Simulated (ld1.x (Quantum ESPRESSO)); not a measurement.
**Pseudopotential generation for selenium: RRKJ, PBE**

Task: generate the file, and judge it by its errors in other configurations, its logarithmic derivatives, its ghosts and its cutoff.

Method: ld1.x (Quantum ESPRESSO) 7.5, PBE, scalar-relativistic.

**1. Starting point**

Typed settings, in words:

```json
{"element": "selenium (Se, Z = 34)", "type": "norm-conserving RRKJ (Kleinman–Bylander form)", "frozen core": "[Ar] 3d10", "valence charge": "6", "reference configuration": "4s2 4p4", "partial waves": "4p (bound): rc 1.80 bohr; 4d channel at -0.1 Ry: rc 1.60 bohr; 4s (bound): rc 1.35 bohr", "local potential": "the s channel", "core correction": "a·sin(br)/r model core inside 0.80 bohr"}
```

**2. Generating the potential**

File Se.in:

```
 &input
   title='Se', zed=34., rel=1, dft='PBE', iswitch=3,
   config='[Ar] 3d10 4s2 4p4 4d-2',
   nld=3, rlderiv=1.95, eminld=-3.0, emaxld=5.0, deld=0.02
 /
 &inputp
   pseudotype=2, tm=.false., rho0=0.005, lloc=0,
   nlcc=.true., rcore=0.80,
   file_pseudopw='Se.UPF', file_wfcaegen='ae.wfc', file_wfcncgen='nc.wfc', file_beta='beta', file_chi='chi'
 /
3
4P  2  1   4.00   0.00  1.80  1.80  0.0
4D  3  2  -2.00  -0.10  1.60  1.60  0.0
4S  1  0   2.00   0.00  1.35  1.35  0.0
 &test
   configts(1)='4s2 4p4'
 /
```

Launch:

```bash
ld1.x < Se.in > Se.out
```

What the program wrote to Se.out (without the banner and most projector matrices):

```text
     Program LD1 v.7.5
     --------------------------- All-electron run ----------------------------

     Se
     scalar relativistic calculation

     atomic number is 34.00
     dft =PBE   lsd =0 sic =0 latt =0  beta=0.20 tr2=1.0E-14
     Exchange-correlation= PBE
                           (   1   4   3   4   0   0   0)
     mesh =1211 r(mesh) =  99.34906 a.u. xmin = -7.00 dx = 0.01250
     1 Ry =  13.60569312 eV, c = 137.03599908

     n l     nl                  e(Ry)          e(Ha)          e(eV)
     1 0     1S 1( 2.00)      -919.1109      -459.5554    -12505.1404
     2 0     2S 1( 2.00)      -118.1270       -59.0635     -1607.1992
     2 1     2P 1( 6.00)      -103.8987       -51.9494     -1413.6139
     3 0     3S 1( 2.00)       -15.6929        -7.8465      -213.5132
     3 1     3P 1( 6.00)       -11.2438        -5.6219      -152.9802
     3 2     3D 1(10.00)        -3.9046        -1.9523       -53.1252
     4 0     4S 1( 2.00)        -1.2706        -0.6353       -17.2871
     4 1     4P 1( 4.00)        -0.4786        -0.2393        -6.5114

     final scf error:  7.2E-15 reached in  37 iterations

     Etot =   -4859.930912 Ry,   -2429.965456 Ha,  -66122.728588 eV

     Ekin =    4959.210068 Ry,    2479.605034 Ha,   67473.490323 eV
     Encl =  -11716.142983 Ry,   -5858.071491 Ha, -159406.246009 eV
     Eh   =    2072.608841 Ry,    1036.304420 Ha,   28199.279851 eV
     Exc  =    -175.606838 Ry,     -87.803419 Ha,   -2389.252753 eV

     normalization and overlap integrals

     s(1S/1S) =  1.000000  <r> =   0.0441  <r2> =    0.0026  r(max) =   0.0287
     s(2S/2S) =  1.000000  <r> =   0.1959  <r2> =    0.0453  r(max) =   0.1651
     s(2P/2P) =  1.000000  <r> =   0.1711  <r2> =    0.0359  r(max) =   0.1318
     s(3S/3S) =  1.000000  <r> =   0.5740  <r2> =    0.3794  r(max) =   0.5021
     s(3P/3P) =  1.000000  <r> =   0.5896  <r2> =    0.4078  r(max) =   0.5021
     s(3D/3D) =  1.000000  <r> =   0.6306  <r2> =    0.4978  r(max) =   0.4544
     s(4S/4S) =  1.000000  <r> =   1.7954  <r2> =    3.7077  r(max) =   1.5085
     s(4P/4P) =  1.000000  <r> =   2.3024  <r2> =    6.2781  r(max) =   1.8196

     ------------------------ End of All-electron run ------------------------

     --------------------- Generating NC pseudopotential ---------------------

      Generating local pot.: lloc=0, matching radius rcloc =   1.3500

      Computing core charge for nlcc:

       r > 0.81 : true rho core
       r < 0.81 : rho core = a sin(br)/r    a=  33.02  b=   3.17

      Integrated core pseudo-charge :  12.44

      Wfc   4P  rcut= 1.820  Estimated cut-off energy=       52.45 Ry
      This function has    0 nodes for 0 < r <    1.820

      Wfc   4D  rcut= 1.606  Estimated cut-off energy=       85.65 Ry
      This function has    0 nodes for 0 < r <    1.606

     ------------------- End of pseudopotential generation -------------------

     [... the all-electron block is printed once more ...]


     Computing logarithmic derivative in   1.94918
     Computing logarithmic derivative in   1.94918
     Computing the partial wave expansion
       no projector for channel:   0
     R is outside the sphere for l=    1 j= 0.00
     R is outside the sphere for l=    2 j= 0.00

     ---------------------- Testing the pseudopotential ----------------------

     Se
     scalar relativistic calculation

     atomic number is 34.00   valence charge is  6.00
     dft =PBE   lsd =0 sic =0 latt =0  beta=0.20 tr2=1.0E-14
     mesh =1211 r(mesh) =  99.34906 xmin = -7.00 dx = 0.01250

     n l     nl             e AE (Ry)        e PS (Ry)    De AE-PS (Ry)
     1 0     4S   1( 2.00)       -1.27058       -1.27059        0.00001
     2 1     4P   1( 4.00)       -0.47858       -0.47858        0.00000

     eps = 9.6E-16  iter = 18

     Etot =   -4859.930912 Ry,   -2429.965456 Ha,  -66122.728588 eV
     Etotps =   -47.332496 Ry,     -23.666248 Ha,    -643.991413 eV

     Ekin =       6.165754 Ry,       3.082877 Ha,      83.889355 eV
     Encl =     -35.681387 Ry,     -17.840693 Ha,    -485.469999 eV
     Ehrt =      15.292777 Ry,       7.646388 Ha,     208.068829 eV
     Ecxc =     -33.177721 Ry,     -16.588860 Ha,    -451.405885 eV
     (Ecc =     -28.495149 Ry,     -14.247574 Ha,    -387.696250 eV)
     Epseu=       0.068081 Ry,       0.034040 Ha,       0.926286 eV

     ---------------------- End of pseudopotential test ----------------------
```

Wall time 1.5 s (1 thread of Neoverse-V1, shared host). This counts the later configuration tests of the new file too.

All-electron and pseudo partial waves u(r) = r·R(r), from the program's wave files:

```csv
r (bohr),4p AE,4p PS,4s AE,4s PS
0.090,0.1866,0.0011,0.1711,0.0258
0.180,0.0707,0.0048,0.1744,0.0528
0.270,-0.1476,0.0128,-0.1343,0.0824
0.360,-0.2828,0.0272,-0.3547,0.1159
0.450,-0.3080,0.0502,-0.3994,0.1549
0.540,-0.2517,0.0835,-0.3097,0.2010
0.630,-0.1489,0.1281,-0.1472,0.2557
0.720,-0.0261,0.1833,0.0410,0.3201
0.810,0.0998,0.2473,0.2253,0.3945
0.900,0.2189,0.3171,0.3899,0.4770
0.990,0.3259,0.3887,0.5277,0.5636
1.080,0.4186,0.4582,0.6371,0.6476
1.170,0.4965,0.5220,0.7192,0.7209
1.260,0.5603,0.5772,0.7769,0.7770
1.350,0.6110,0.6224,0.8135,0.8135
1.440,0.6498,0.6570,0.8321,0.8321
1.530,0.6779,0.6819,0.8360,0.8360
1.620,0.6966,0.6983,0.8279,0.8279
1.710,0.7073,0.7076,0.8103,0.8103
1.800,0.7110,0.7110,0.7854,0.7854
1.890,0.7089,0.7089,0.7552,0.7552
1.980,0.7019,0.7019,0.7212,0.7212
2.070,0.6909,0.6909,0.6848,0.6848
2.160,0.6767,0.6767,0.6470,0.6470
2.250,0.6600,0.6600,0.6086,0.6086
2.340,0.6413,0.6413,0.5704,0.5704
```

**3. Configuration tests**

File Se.test.in:

```
 &input
   title='Se', zed=34., rel=1, dft='PBE', iswitch=2,
   config='[Ar] 3d10 4s2 4p4 4d-2'
 /
 &test
   file_pseudo='Se.UPF', nconf=8,
   configts(1)='4s2 4p4',
   configts(2)='4s2 4p3',
   configts(3)='4s2 4p2',
   configts(4)='4s2 4p1',
   configts(5)='4s2 4p4.3',
   configts(6)='4s1 4p4',
   configts(7)='4s1 4p5',
   configts(8)='4s2 4p3.5'
 /
```

Launch:

```bash
ld1.x < Se.test.in > Se.test.out
```

Se.test.out, the pseudopotential blocks:

```text
     ---------------------- Testing the pseudopotential ----------------------

     Se
     scalar relativistic calculation

     atomic number is 34.00   valence charge is  6.00
     dft =PBE   lsd =0 sic =0 latt =0  beta=0.20 tr2=1.0E-14
     mesh =1211 r(mesh) =  99.34906 xmin = -7.00 dx = 0.01250

     n l     nl             e AE (Ry)        e PS (Ry)    De AE-PS (Ry)
     1 0     4S   1( 2.00)       -1.27058       -1.27059        0.00001
     2 1     4P   1( 4.00)       -0.47858       -0.47858        0.00000

     eps = 2.1E-15  iter = 11

     Etot =   -4859.930912 Ry,   -2429.965456 Ha,  -66122.728588 eV
     Etotps =   -47.332495 Ry,     -23.666248 Ha,    -643.991406 eV

     Ekin =       6.165754 Ry,       3.082877 Ha,      83.889360 eV
     Encl =     -35.681386 Ry,     -17.840693 Ha,    -485.469994 eV
     Ehrt =      15.292777 Ry,       7.646388 Ha,     208.068826 eV
     Ecxc =     -33.177721 Ry,     -16.588860 Ha,    -451.405884 eV
     (Ecc =     -28.495149 Ry,     -14.247574 Ha,    -387.696250 eV)
     Epseu=       0.068081 Ry,       0.034040 Ha,       0.926286 eV

     ---------------------- End of pseudopotential test ----------------------

     ---------------------- Testing the pseudopotential ----------------------

     Se
     [...]
     n l     nl             e AE (Ry)        e PS (Ry)    De AE-PS (Ry)
     1 0     4S   1( 2.00)       -1.97407       -1.97467        0.00060
     2 1     4P   1( 3.00)       -1.13236       -1.13267        0.00032

     eps = 1.0E-15  iter = 16

     Etot =   -4859.133820 Ry,   -2429.566910 Ha,  -66111.883602 eV
     Etotps =   -46.535146 Ry,     -23.267573 Ha,    -633.142910 eV
     dEtot_ae =       0.797092 Ry
     dEtot_ps =       0.797350 Ry,   Delta E=      -0.000258 Ry

     [...]
     ---------------------- End of pseudopotential test ----------------------

     ---------------------- Testing the pseudopotential ----------------------

     Se
     [...]
     n l     nl             e AE (Ry)        e PS (Ry)    De AE-PS (Ry)
     1 0     4S   1( 2.00)       -2.76610       -2.76813        0.00203
     2 1     4P   1( 2.00)       -1.87154       -1.87252        0.00097

     eps = 6.2E-15  iter =  9

     Etot =   -4857.638255 Ry,   -2428.819128 Ha,  -66091.535400 eV
     Etotps =   -45.038730 Ry,     -22.519365 Ha,    -612.783140 eV
     dEtot_ae =       2.292657 Ry
     dEtot_ps =       2.293765 Ry,   Delta E=      -0.001108 Ry

     [...]
     ---------------------- End of pseudopotential test ----------------------

     ---------------------- Testing the pseudopotential ----------------------

     Se
     [...]
     n l     nl             e AE (Ry)        e PS (Ry)    De AE-PS (Ry)
     1 0     4S   1( 2.00)       -3.62504       -3.62964        0.00460
     2 1     4P   1( 1.00)       -2.67637       -2.67834        0.00197

     eps = 5.9E-15  iter =  9

     Etot =   -4855.369484 Ry,   -2427.684742 Ha,  -66060.667194 eV
     Etotps =   -42.768162 Ry,     -21.384081 Ha,    -581.890482 eV
     dEtot_ae =       4.561428 Ry
     dEtot_ps =       4.564334 Ry,   Delta E=      -0.002905 Ry

     [...]
     ---------------------- End of pseudopotential test ----------------------

     ---------------------- Testing the pseudopotential ----------------------

     Se
     [...]
     n l     nl             e AE (Ry)        e PS (Ry)    De AE-PS (Ry)
     1 0     4S   1( 2.00)       -1.08231       -1.08226       -0.00005
     2 1     4P   1( 4.30)       -0.30396       -0.30392       -0.00003

     eps = 7.6E-15  iter = 17

     Etot =   -4860.047981 Ry,   -2430.023990 Ha,  -66124.321392 eV
     Etotps =   -47.449579 Ry,     -23.724790 Ha,    -645.584412 eV
     dEtot_ae =      -0.117069 Ry
     dEtot_ps =      -0.117084 Ry,   Delta E=       0.000015 Ry

     [...]
     ---------------------- End of pseudopotential test ----------------------

     ---------------------- Testing the pseudopotential ----------------------

     Se
     [...]
     n l     nl             e AE (Ry)        e PS (Ry)    De AE-PS (Ry)
     1 0     4S   1( 1.00)       -2.03685       -2.04037        0.00352
     2 1     4P   1( 4.00)       -1.18268       -1.18366        0.00097

     eps = 4.5E-15  iter = 14

     Etot =   -4858.285861 Ry,   -2429.142930 Ha,  -66100.346523 eV
     Etotps =   -45.685747 Ry,     -22.842873 Ha,    -621.586249 eV
     dEtot_ae =       1.645051 Ry
     dEtot_ps =       1.646749 Ry,   Delta E=      -0.001697 Ry

     [...]
     ---------------------- End of pseudopotential test ----------------------

     ---------------------- Testing the pseudopotential ----------------------

     Se
     [...]
     n l     nl             e AE (Ry)        e PS (Ry)    De AE-PS (Ry)
     1 0     4S   1( 1.00)       -1.33128       -1.33347        0.00220
     2 1     4P   1( 5.00)       -0.52385       -0.52407        0.00021

     eps = 4.3E-15  iter = 23

     Etot =   -4859.131139 Ry,   -2429.565570 Ha,  -66111.847122 eV
     Etotps =   -46.531700 Ry,     -23.265850 Ha,    -633.096026 eV
     dEtot_ae =       0.799773 Ry
     dEtot_ps =       0.800796 Ry,   Delta E=      -0.001023 Ry

     [...]
     ---------------------- End of pseudopotential test ----------------------

     ---------------------- Testing the pseudopotential ----------------------

     Se
     [...]
     n l     nl             e AE (Ry)        e PS (Ry)    De AE-PS (Ry)
     1 0     4S   1( 2.00)       -1.60936       -1.60958        0.00021
     2 1     4P   1( 3.50)       -0.79310       -0.79322        0.00012

     eps = 5.3E-15  iter = 18

     Etot =   -4859.614169 Ry,   -2429.807084 Ha,  -66118.419074 eV
     Etotps =   -47.015674 Ry,     -23.507837 Ha,    -639.680832 eV
     dEtot_ae =       0.316743 Ry
     dEtot_ps =       0.316821 Ry,   Delta E=      -0.000078 Ry

     [...]
     ---------------------- End of pseudopotential test ----------------------
```

Energies count from the reference configuration 4s2 4p4; the error is all-electron less pseudo.

| valence configuration | charge | ΔE all-electron (eV) | error AE − PS (meV) |
| --- | --- | --- | --- |
| 4s2 4p3 | +1 | 10.845 | -3.5 |
| 4s2 4p2 | +2 | 31.193 | -15 |
| 4s2 4p1 | +3 | 62.061 | -40 |
| 4s2 4p4.3 | -0.3 | -1.593 | +0.2 |
| 4s1 4p4 | +1 | 22.382 | -23 |
| 4s1 4p5 | 0 | 10.881 | -14 |
| 4s2 4p3.5 | +0.5 | 4.310 | -1.1 |

**4. Does it scatter like the atom?**

Taken from the files of the generation run. The phase is arctan(r·u′/u) with u = r·R, unwrapped, with energies in Ry. A pole is an energy at which the radial function vanishes at the test radius. The pseudo phase is shifted by a multiple of π to meet the all-electron one at the reference energy. Levels narrower than the energy grid can be missing from the poles. The last column is the largest difference on the grid between −1 and +1 Ry.

| channel | radius (bohr) | reference (Ry) | poles AE | poles PS | window around the reference with phases within 0.05 rad (Ry) | largest difference near zero (rad) |
| --- | --- | --- | --- | --- | --- | --- |
| s | 1.95 | -1.27 | 1.17 | 1.11 | below 4.1 | 0.005 |
| p | 1.95 | -0.48 | 2.84 | 2.93 | the whole range | 0.003 |
| d | 1.95 | -0.10 | none | none | the whole range | 0.006 |

Phases (rad) along the scan:

```csv
E (Ry),d AE,d PS,s AE,s PS
-3.00,1.319,1.299,1.003,1.000
-2.52,1.290,1.278,0.805,0.802
-2.04,1.260,1.253,0.383,0.380
-1.56,1.226,1.222,-0.379,-0.380
-1.08,1.182,1.180,-0.973,-0.973
-0.60,1.122,1.122,-1.251,-1.252
-0.12,1.037,1.037,-1.393,-1.396
0.36,0.902,0.901,-1.480,-1.483
0.84,0.669,0.663,-1.539,-1.544
1.32,0.243,0.223,-1.583,-1.590
1.80,-0.368,-0.401,-1.620,-1.629
2.28,-0.855,-0.879,-1.653,-1.665
2.76,-1.128,-1.141,-1.684,-1.701
3.24,-1.282,-1.289,-1.715,-1.739
3.72,-1.380,-1.381,-1.748,-1.782
4.20,-1.447,-1.444,-1.785,-1.837
4.68,-1.496,-1.491,-1.830,-1.914
```

**5. Plane-wave convergence, by spherical Bessel functions**

This step uses the generator's waves and projectors in a separate script. Basis: spherical Bessel functions vanishing at 20 bohr, q² up to the cutoff; potential fixed at the reference.

All-electron valence levels (Ry): 4p -0.4786, 4s -1.2706. The lowest levels of each channel (Ry) by cutoff; the last column sums, over occupied levels, occupation times the distance from the level at 400 Ry. A positive value at high cutoff is not a bound level.

```csv
cutoff (Ry),p #1,d #1,s #1,f #1,Σ f·Δε (mRy)
8,-0.4338,0.0658,-1.1400,0.1158,440.5
15,-0.4480,0.0658,-1.2464,0.1158,170.7
30,-0.4760,0.0635,-1.2604,0.1158,30.7
40,-0.4784,-7.1141,-1.2672,0.1158,7.6
45,-0.4785,-9.3416,-1.2687,0.1158,4.1
70,-0.4786,-12.0345,-1.2699,0.1158,1.4
80,-0.4786,-12.0533,-1.2701,0.1158,0.9
100,-0.4786,-12.1108,-1.2705,0.1158,0.2
400,-0.4786,-12.1246,-1.2706,0.1158,0.0
```

The sum stays within 10 mRy from 40 Ry and within 1 mRy from 80 Ry. The sum leaves out empty levels, which can need more. Ghost test: ghost state, bound below the all-electron valence or empty levels of the same l: d at -165.0 eV.

**6. Results**

| quantity | value |
| --- | --- |
| cutoffs for 10 and 1 mRy, occupied levels | 40 Ry and 80 Ry |
| bound ghosts | d at -164.96 eV |
| largest test error (AE − PS) | -40 meV, for 4s2 4p1 |
| largest phase difference near zero energy, channels read | 0.006 rad |

What this shows: It has a bound ghost (d), a state that the atom doesn't have, and that rules the file out. By total energies transferability is fair: the largest error is 40 meV on 62.1 eV, for 4s2 4p1. That test lies far up in energy; among those under 40 eV, nearer to bonding, the largest error is 23 meV. It counts as of middling hardness, with 40 Ry needed at the looser tolerance. The slowest occupied level is 4s: taken alone it needs 50 Ry to come within 1 mRy, against 35 Ry for 4p. Near zero energy the phases of the channels with partial waves agree within 0.006 rad.
